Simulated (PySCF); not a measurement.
**C₂H₇BBrN: a tour of settings**

Aim: see how C₂H₇BBrN (`CCNBBr`) answers to the choice of functional, basis, grid and SCF options.

Programs: PySCF 2.14.0, with density-fitted response routines of our own. Each step states its level of theory. These are calculated values for one molecule in the gas phase, unless marked as measured. Atoms count from 0, in the outputs and in this text.

## (1) The molecule as given

12 atoms, charge 0, multiplicity 1; geometry from: GFN2-xTB.

Bonds of the start (Å): C0–C1 1.53, C1–N2 1.45, N2–B3 1.37, B3–Br4 1.89, C0–H5 1.09, C0–H6 1.09, C0–H7 1.09, C1–H8 1.09, C1–H9 1.10, N2–H10 1.01, B3–H11 1.17.

## (2) Spin-spin couplings: revPBE/pcseg-1

The job: settings as JSON, then the geometry in Å.

```
{"job": {"kind": "j", "xc": "revPBE", "basis": "pcseg-1", "scf": {"aux": "def2-universal-jkfit"}}, "charge": 0, "multiplicity": 1}
C     -1.637404    -0.193980     0.121164
C     -0.335238    -0.284570    -0.669367
N      0.815878    -0.230664     0.207473
B      1.805930     0.722461     0.245521
Br     3.170538     0.550311     1.541170
H     -1.673402     0.737536     0.681315
H     -1.718616    -1.023021     0.821358
H     -2.486238    -0.228830    -0.555686
H     -0.265115     0.545791    -1.374961
H     -0.313625    -1.222749    -1.237131
H      0.817466    -0.996094     0.870742
H      1.821025     1.623122    -0.501107
```

Method: revPBE/pcseg-1 indirect spin-spin coupling, non-relativistic, gas phase.

On the command line:

```sh
OMP_NUM_THREADS=1 python probes_run.py task.json out
```

One launch serves the whole session: the jobs run in the order shown.

Log:

```text
final grid: 95296 points
cycle   1  E = -2733.6197440107  dE = -7.930e-01  |g| = 4.058e-01  |ddm| = 3.334e+00
cycle   2  E = -2733.5693176880  dE =  5.043e-02  |g| = 6.074e-01  |ddm| = 1.005e+00
cycle   3  E = -2733.6617277636  dE = -9.241e-02  |g| = 1.287e-01  |ddm| = 6.344e-01
cycle   4  E = -2733.6658783242  dE = -4.151e-03  |g| = 3.665e-02  |ddm| = 1.574e-01
cycle   5  E = -2733.6661711272  dE = -2.928e-04  |g| = 8.790e-03  |ddm| = 3.457e-02
cycle   6  E = -2733.6661903145  dE = -1.919e-05  |g| = 1.472e-03  |ddm| = 1.269e-02
cycle   7  E = -2733.6661908310  dE = -5.165e-07  |g| = 5.152e-04  |ddm| = 2.589e-03
cycle   8  E = -2733.6661908965  dE = -6.555e-08  |g| = 1.348e-04  |ddm| = 5.916e-04
cycle   9  E = -2733.6661909011  dE = -4.565e-09  |g| = 2.443e-05  |ddm| = 1.622e-04
cycle  10  E = -2733.6661909013  dE = -1.696e-10  |g| = 5.598e-06  |ddm| = 3.689e-05
converged SCF energy = -2733.6661909013

Indirect spin-spin couplings (Hz)
  i      j    bonds     total        FC       PSO       DSO        SD
  0 C    1 C    1     42.970    43.198    -0.414     0.187         -
  0 C    2 N    2      0.027    -0.186     0.167    -0.008     0.054
  0 C    3 B    3      2.077     2.020     0.088    -0.034     0.002
  0 C    5 H    1    133.612   132.182     0.773     0.657         -
  0 C    6 H    1    131.453   129.922     0.872     0.658         -
  0 C    7 H    1    130.108   128.601     0.888     0.619         -
  0 C    8 H    2     -1.878    -1.849     0.167    -0.196         -
  0 C    9 H    2     -0.252    -0.218     0.167    -0.201         -
  0 C   10 H    3      1.202     1.075     0.104     0.023         -
  0 C   11 H    4     -0.554    -0.559     0.114    -0.109         -
  1 C    2 N    1    -13.354   -12.767     0.094    -0.101    -0.580
  1 C    3 B    2      4.636     4.746    -0.090    -0.017    -0.003
  1 C    5 H    2     -3.470    -3.467     0.137    -0.140         -
  1 C    6 H    2     -3.285    -3.269     0.138    -0.153         -
  1 C    7 H    2      0.331     0.265     0.220    -0.154         -
  1 C    8 H    1    144.759   143.616     0.219     0.924         -
  1 C    9 H    1    144.094   142.900     0.290     0.904         -
  1 C   10 H    2      0.976     0.944     0.318    -0.286         -
  1 C   11 H    3      4.121     4.093    -0.034     0.062         -
  2 N    3 B    1    -38.638   -40.807     2.828    -0.149    -0.510
  2 N    5 H    3     -0.743    -0.746    -0.006    -0.038     0.047
  2 N    6 H    3     -1.186    -1.130    -0.043    -0.029     0.016
  2 N    7 H    3     -5.011    -5.085    -0.073     0.164    -0.016
  2 N    8 H    2     -0.491    -0.376    -0.112     0.020    -0.022
  2 N    9 H    2      0.626     0.724    -0.138     0.034     0.006
  2 N   10 H    1    -74.901   -72.021    -2.185    -0.468    -0.227
  2 N   11 H    2     -4.026    -4.455     0.424     0.013    -0.007
  3 B    7 H    4      0.833     0.850     0.296    -0.302    -0.010
  3 B    8 H    3      4.621     4.562    -0.207     0.302    -0.036
  3 B    9 H    3      5.463     5.519     0.313    -0.350    -0.019
  3 B   10 H    2      0.366     1.461    -0.538    -0.446    -0.111
  3 B   11 H    1    158.951   157.734    -1.009     1.546     0.680
  5 H    6 H    2    -10.605   -10.133     2.087    -2.558         -
  5 H    7 H    2    -11.439   -10.879     2.143    -2.703         -
  5 H    8 H    3      2.381     2.407     0.394    -0.420         -
  5 H    9 H    3      9.710    10.622     1.932    -2.844         -
  5 H   11 H    5      0.245     0.065    -0.011     0.192         -
  6 H    7 H    2    -11.540   -11.006     2.153    -2.688         -
  6 H    8 H    3     10.023    10.946     1.907    -2.830         -
  6 H    9 H    3      2.405     2.462     0.429    -0.487         -
  6 H   10 H    4      0.674    -0.029    -0.903     1.606         -
  6 H   11 H    5     -0.151     0.094     0.737    -0.982         -
  7 H    8 H    3      1.430     1.500     0.395    -0.464         -
  7 H    9 H    3      0.817     0.883     0.418    -0.485         -
  7 H   10 H    4     -0.722    -0.341     1.182    -1.563         -
  7 H   11 H    5     -0.265    -0.145     0.559    -0.679         -
  8 H    9 H    2    -10.946   -10.570     1.750    -2.126         -
  8 H   10 H    3      9.244    10.166     2.502    -3.424         -
  8 H   11 H    4      0.575    -0.219    -0.942     1.736         -
  9 H   10 H    3      1.779     1.650     0.547    -0.417         -
  9 H   11 H    4     -1.163    -0.986     0.725    -0.902         -
 10 H   11 H    3      7.348     8.391     1.727    -2.770         -
```

Wall time 11 s (1 thread of Arm Neoverse V2, shared host); peak memory 0.45 GiB.

This basis has no tight s functions, so the Fermi-contact terms are rough.

Couplings of 1 Hz or more, nine at most for each number of bonds, with means over like pairs (isotopes 11B, 13C, 1H, 15N):

| pair | bonds | J (Hz) | Fermi contact (Hz) | dihedral (°) |
| --- | --- | --- | --- | --- |
| B3–H11 | 1 | 159.0 | 157.7 | – |
| C1–H8 | 1 | 144.4 | 143.3 | – |
| C0–H5 | 1 | 131.7 | 130.2 | – |
| N2–H10 | 1 | -74.9 | -72.0 | – |
| C0–C1 | 1 | 43.0 | 43.2 | – |
| N2–B3 | 1 | -38.6 | -40.8 | – |
| C1–N2 | 1 | -13.4 | -12.8 | – |
| H5–H6 | 2 | -11.2 | -10.7 | – |
| H8–H9 | 2 | -10.9 | -10.6 | – |
| C1–B3 | 2 | 4.6 | 4.7 | – |
| N2–H11 | 2 | -4.0 | -4.5 | – |
| C1–H5 | 2 | -2.1 | -2.2 | – |
| C0–H8 | 2 | -1.1 | -1.0 | – |
| H10–H11 | 3 | 7.3 | 8.4 | -179 |
| H8–H10 | 3 | 5.5 | 5.9 | – |
| B3–H8 | 3 | 5.0 | 5.0 | – |
| H5–H8 | 3 | 4.5 | 4.8 | – |
| C1–H11 | 3 | 4.1 | 4.1 | -2 |
| N2–H5 | 3 | -2.3 | -2.3 | – |
| C0–B3 | 3 | 2.1 | 2.0 | -117 |
| C0–H10 | 3 | 1.2 | 1.1 | 60 |

The spin-dipole term was solved for some atoms only; pairs without it lack that part.

The response was solved for the nuclei of B, C, H, N alone, so couplings that need other nuclei can be missing.

Quadrupole couplings from the field gradients of the same density:

| atom | isotope | eQq/h (MHz) | η |
| --- | --- | --- | --- |
| Br4 | 79Br | 288.4 | 0.39 |
| N2 | 14N | -3.064 | 0.63 |
| B3 | 11B | 2.410 | 0.85 |

## (3) Spin-spin couplings: BHandHLYP/pcSseg-1

Same as in step 2 but for these lines:

```diff
@@ -1,2 +1,2 @@
-{"job": {"kind": "j", "xc": "revPBE", "basis": "pcseg-1", "scf": {"aux": "def2-universal-jkfit"}}, "charge": 0, "multiplicity": 1}
+{"job": {"kind": "j", "xc": "BHandHLYP", "basis": "pcSseg-1", "scf": {"damp": 0.2}}, "charge": 0, "multiplicity": 1}
 C     -1.637404    -0.193980     0.121164
```

Method: BHandHLYP/pcSseg-1 indirect spin-spin coupling, non-relativistic, gas phase.

Log:

```text
damping 0.20 in the first 6 cycles
final grid: 95296 points
cycle   1  E = -2733.8269780814  dE = -6.443e-01  |g| = 6.228e-01  |ddm| = 2.915e+00
cycle   2  E = -2733.8519322053  dE = -2.495e-02  |g| = 1.603e-01  |ddm| = 3.087e-01
cycle   3  E = -2733.8550716913  dE = -3.139e-03  |g| = 9.085e-02  |ddm| = 1.413e-01
cycle   4  E = -2733.8559171326  dE = -8.454e-04  |g| = 6.123e-02  |ddm| = 8.673e-02
cycle   5  E = -2733.8562690921  dE = -3.520e-04  |g| = 4.474e-02  |ddm| = 6.112e-02
cycle   6  E = -2733.8561075462  dE =  1.615e-04  |g| = 5.272e-02  |ddm| = 5.603e-02
cycle   7  E = -2733.8558790254  dE =  2.285e-04  |g| = 6.274e-02  |ddm| = 6.623e-02
cycle   8  E = -2733.8566694890  dE = -7.905e-04  |g| = 9.333e-04  |ddm| = 3.579e-02
cycle   9  E = -2733.8566696807  dE = -1.917e-07  |g| = 1.218e-04  |ddm| = 6.838e-04
cycle  10  E = -2733.8566696847  dE = -3.986e-09  |g| = 3.653e-05  |ddm| = 1.362e-04
cycle  11  E = -2733.8566696850  dE = -2.583e-10  |g| = 7.733e-06  |ddm| = 3.573e-05
converged SCF energy = -2733.8566696850

Indirect spin-spin couplings (Hz)
  i      j    bonds     total        FC       PSO       DSO        SD
  0 C    1 C    1     51.975    52.124    -0.331     0.182         -
  0 C    2 N    2      0.167    -0.059     0.185    -0.007     0.048
  0 C    3 B    3      1.509     1.459     0.085    -0.034    -0.002
  0 C    5 H    1    148.031   146.142     1.258     0.631         -
  0 C    6 H    1    145.914   143.914     1.369     0.631         -
  0 C    7 H    1    143.873   141.905     1.378     0.590         -
  0 C    8 H    2     -4.193    -4.111     0.122    -0.205         -
  0 C    9 H    2     -2.349    -2.265     0.127    -0.211         -
  0 C   10 H    3      1.096     1.020     0.057     0.019         -
  0 C   11 H    4     -0.355    -0.358     0.113    -0.111         -
  1 C    2 N    1    -19.511   -18.762     0.034    -0.099    -0.684
  1 C    3 B    2      3.014     3.138    -0.096    -0.017    -0.011
  1 C    5 H    2     -5.662    -5.639     0.125    -0.149         -
  1 C    6 H    2     -5.459    -5.430     0.132    -0.162         -
  1 C    7 H    2     -2.078    -2.091     0.172    -0.159         -
  1 C    8 H    1    159.758   158.242     0.613     0.903         -
  1 C    9 H    1    160.294   158.729     0.685     0.880         -
  1 C   10 H    2     -0.964    -1.049     0.383    -0.298         -
  1 C   11 H    3      3.999     3.978    -0.038     0.060         -
  2 N    3 B    1    -41.694   -44.326     3.301    -0.150    -0.520
  2 N    5 H    3     -0.893    -0.924     0.025    -0.036     0.043
  2 N    6 H    3     -1.322    -1.270    -0.040    -0.027     0.015
  2 N    7 H    3     -5.439    -5.497    -0.094     0.165    -0.014
  2 N    8 H    2      0.392     0.489    -0.102     0.024    -0.019
  2 N    9 H    2      1.413     1.482    -0.113     0.038     0.006
  2 N   10 H    1    -85.678   -82.358    -2.574    -0.459    -0.286
  2 N   11 H    2     -3.281    -3.704     0.413     0.015    -0.005
  3 B    7 H    4      0.615     0.585     0.343    -0.302    -0.010
  3 B    8 H    3      4.376     4.432    -0.330     0.306    -0.032
  3 B    9 H    3      4.962     4.948     0.390    -0.351    -0.025
  3 B   10 H    2     -1.611    -0.651    -0.336    -0.457    -0.167
  3 B   11 H    1    165.065   164.291    -0.979     1.482     0.271
  5 H    6 H    2    -14.309   -14.210     2.521    -2.620         -
  5 H    7 H    2    -14.916   -14.752     2.603    -2.767         -
  5 H    8 H    3      3.415     3.446     0.411    -0.442         -
  5 H    9 H    3     12.076    12.461     2.483    -2.868         -
  5 H   10 H    4     -0.176    -0.209     0.544    -0.511         -
  5 H   11 H    5      0.195     0.053    -0.045     0.188         -
  6 H    7 H    2    -15.040   -14.894     2.605    -2.751         -
  6 H    8 H    3     12.523    12.914     2.461    -2.853         -
  6 H    9 H    3      3.504     3.556     0.456    -0.508         -
  6 H   10 H    4      0.290    -0.122    -1.194     1.606         -
  7 H    8 H    3      2.185     2.242     0.428    -0.484         -
  7 H    9 H    3      1.501     1.556     0.451    -0.506         -
  7 H   10 H    4     -0.537    -0.408     1.446    -1.576         -
  8 H    9 H    2    -14.433   -14.389     2.148    -2.192         -
  8 H   10 H    3     11.075    11.319     3.212    -3.456         -
  8 H   11 H    4      0.263    -0.246    -1.226     1.735         -
  9 H   10 H    3      2.258     2.152     0.548    -0.442         -
  9 H   11 H    4     -0.770    -0.745     0.889    -0.914         -
 10 H   11 H    3      8.329     8.754     2.375    -2.800         -
```

Wall time 19 s (1 thread of Arm Neoverse V2, shared host); peak memory 0.74 GiB.

The basis is not made for couplings: without tight functions at the nuclei these values are rough.

In short: J(B3,H11) 165.1 Hz, J(C1,H8) 160.0 Hz, J(C0,H5) 145.9 Hz (means over like pairs).

## (4) Spin-spin couplings: PBE0/aug-cc-pVDZ

Same as in step 3 but for these lines:

```diff
@@ -1,2 +1,2 @@
-{"job": {"kind": "j", "xc": "BHandHLYP", "basis": "pcSseg-1", "scf": {"damp": 0.2}}, "charge": 0, "multiplicity": 1}
+{"job": {"kind": "j", "xc": "PBE0", "basis": "aug-cc-pVDZ", "scf": {"level_shift": 0.1}}, "charge": 0, "multiplicity": 1}
 C     -1.637404    -0.193980     0.121164
```

Level: PBE0/aug-cc-pVDZ indirect spin-spin coupling, non-relativistic, gas phase.

Log:

```text
final grid: 95296 points
cycle   1  E = -2733.7326720574  dE = -5.804e-01  |g| = 3.003e-01  |ddm| = 7.397e+00
cycle   2  E = -2733.7435513657  dE = -1.088e-02  |g| = 2.646e-01  |ddm| = 1.079e+00
cycle   3  E = -2733.7584555858  dE = -1.490e-02  |g| = 3.646e-02  |ddm| = 4.338e-01
cycle   4  E = -2733.7587568105  dE = -3.012e-04  |g| = 1.861e-02  |ddm| = 1.069e-01
cycle   5  E = -2733.7588334840  dE = -7.667e-05  |g| = 3.541e-03  |ddm| = 3.642e-02
cycle   6  E = -2733.7588371649  dE = -3.681e-06  |g| = 7.203e-04  |ddm| = 1.010e-02
cycle   7  E = -2733.7588373073  dE = -1.424e-07  |g| = 1.673e-04  |ddm| = 2.179e-03
cycle   8  E = -2733.7588373152  dE = -7.885e-09  |g| = 7.804e-05  |ddm| = 6.375e-04
cycle   9  E = -2733.7588373170  dE = -1.775e-09  |g| = 1.067e-05  |ddm| = 2.012e-04
cycle  10  E = -2733.7588373170  dE = -5.230e-11  |g| = 2.928e-06  |ddm| = 5.702e-05
level shift removed, Fock matrix diagonalised once more
converged SCF energy = -2733.7588373170

Indirect spin-spin couplings (Hz)
  i      j    bonds     total        FC       PSO       DSO        SD
  0 C    1 C    1     86.537    86.655    -0.304     0.187         -
  0 C    2 N    2      0.067    -0.140     0.163    -0.008     0.051
  0 C    3 B    3      2.367     2.317     0.084    -0.034     0.000
  0 C    5 H    1    143.334   141.779     0.887     0.668         -
  0 C    6 H    1    140.177   138.529     0.977     0.671         -
  0 C    7 H    1    135.718   134.101     0.987     0.630         -
  0 C    8 H    2     -5.241    -5.151     0.106    -0.197         -
  0 C    9 H    2     -3.864    -3.765     0.104    -0.203         -
  0 C   10 H    3      1.119     1.035     0.063     0.021         -
  0 C   11 H    4     -0.456    -0.458     0.111    -0.109         -
  1 C    2 N    1    -23.333   -22.794     0.072    -0.101    -0.510
  1 C    3 B    2      4.455     4.567    -0.086    -0.017    -0.008
  1 C    5 H    2     -5.160    -5.119     0.101    -0.142         -
  1 C    6 H    2     -5.368    -5.324     0.110    -0.154         -
  1 C    7 H    2     -2.822    -2.825     0.159    -0.156         -
  1 C    8 H    1    141.997   140.756     0.305     0.936         -
  1 C    9 H    1    139.446   138.171     0.361     0.914         -
  1 C   10 H    2      0.575     0.574     0.289    -0.288         -
  1 C   11 H    3      3.722     3.686    -0.026     0.062         -
  2 N    3 B    1    -30.913   -32.984     2.690    -0.149    -0.469
  2 N    5 H    3     -0.749    -0.771     0.013    -0.037     0.046
  2 N    6 H    3     -1.196    -1.151    -0.030    -0.028     0.014
  2 N    7 H    3     -4.469    -4.548    -0.069     0.164    -0.015
  2 N    8 H    2      1.203     1.293    -0.084     0.021    -0.028
  2 N    9 H    2      2.164     2.248    -0.113     0.035    -0.006
  2 N   10 H    1    -85.510   -82.784    -2.173    -0.470    -0.083
  2 N   11 H    2     -2.846    -3.249     0.401     0.012    -0.011
  3 B    7 H    4      0.600     0.603     0.309    -0.303    -0.009
  3 B    8 H    3      2.653     2.631    -0.245     0.299    -0.032
  3 B    9 H    3      3.743     3.798     0.318    -0.351    -0.022
  3 B   10 H    2      2.522     3.544    -0.459    -0.447    -0.117
  3 B   11 H    1    148.414   147.409    -0.998     1.533     0.469
  5 H    6 H    2    -12.469   -12.044     2.130    -2.555         -
  5 H    7 H    2    -13.165   -12.665     2.202    -2.702         -
  5 H    8 H    3      3.258     3.252     0.431    -0.425         -
  5 H    9 H    3      9.302    10.124     2.024    -2.846         -
  5 H   11 H    5      0.235     0.029     0.015     0.191         -
  6 H    7 H    2    -13.321   -12.840     2.205    -2.687         -
  6 H    8 H    3      9.745    10.569     2.006    -2.831         -
  6 H    9 H    3      3.314     3.344     0.462    -0.493         -
  6 H   10 H    4      0.542    -0.096    -0.965     1.603         -
  7 H    8 H    3      2.116     2.134     0.452    -0.469         -
  7 H    9 H    3      1.630     1.656     0.465    -0.491         -
  7 H   10 H    4     -0.632    -0.316     1.251    -1.566         -
  7 H   11 H    5     -0.177    -0.112     0.616    -0.680         -
  8 H    9 H    2    -12.251   -11.846     1.719    -2.124         -
  8 H   10 H    3     10.393    11.209     2.612    -3.428         -
  8 H   11 H    4      0.475    -0.263    -0.995     1.732         -
  9 H   10 H    3      2.783     2.633     0.575    -0.426         -
  9 H   11 H    4     -0.950    -0.844     0.798    -0.903         -
 10 H   11 H    3      6.556     7.459     1.868    -2.771         -
```

Wall time 27 s (1 thread of Arm Neoverse V2, shared host); peak memory 0.78 GiB.

This basis has no tight s functions, so the Fermi-contact terms are rough.

In short: J(B3,H11) 148.4 Hz, J(C1,H8) 140.7 Hz, J(C0,H5) 139.7 Hz (means over like pairs).

[end of part 1 of 2]
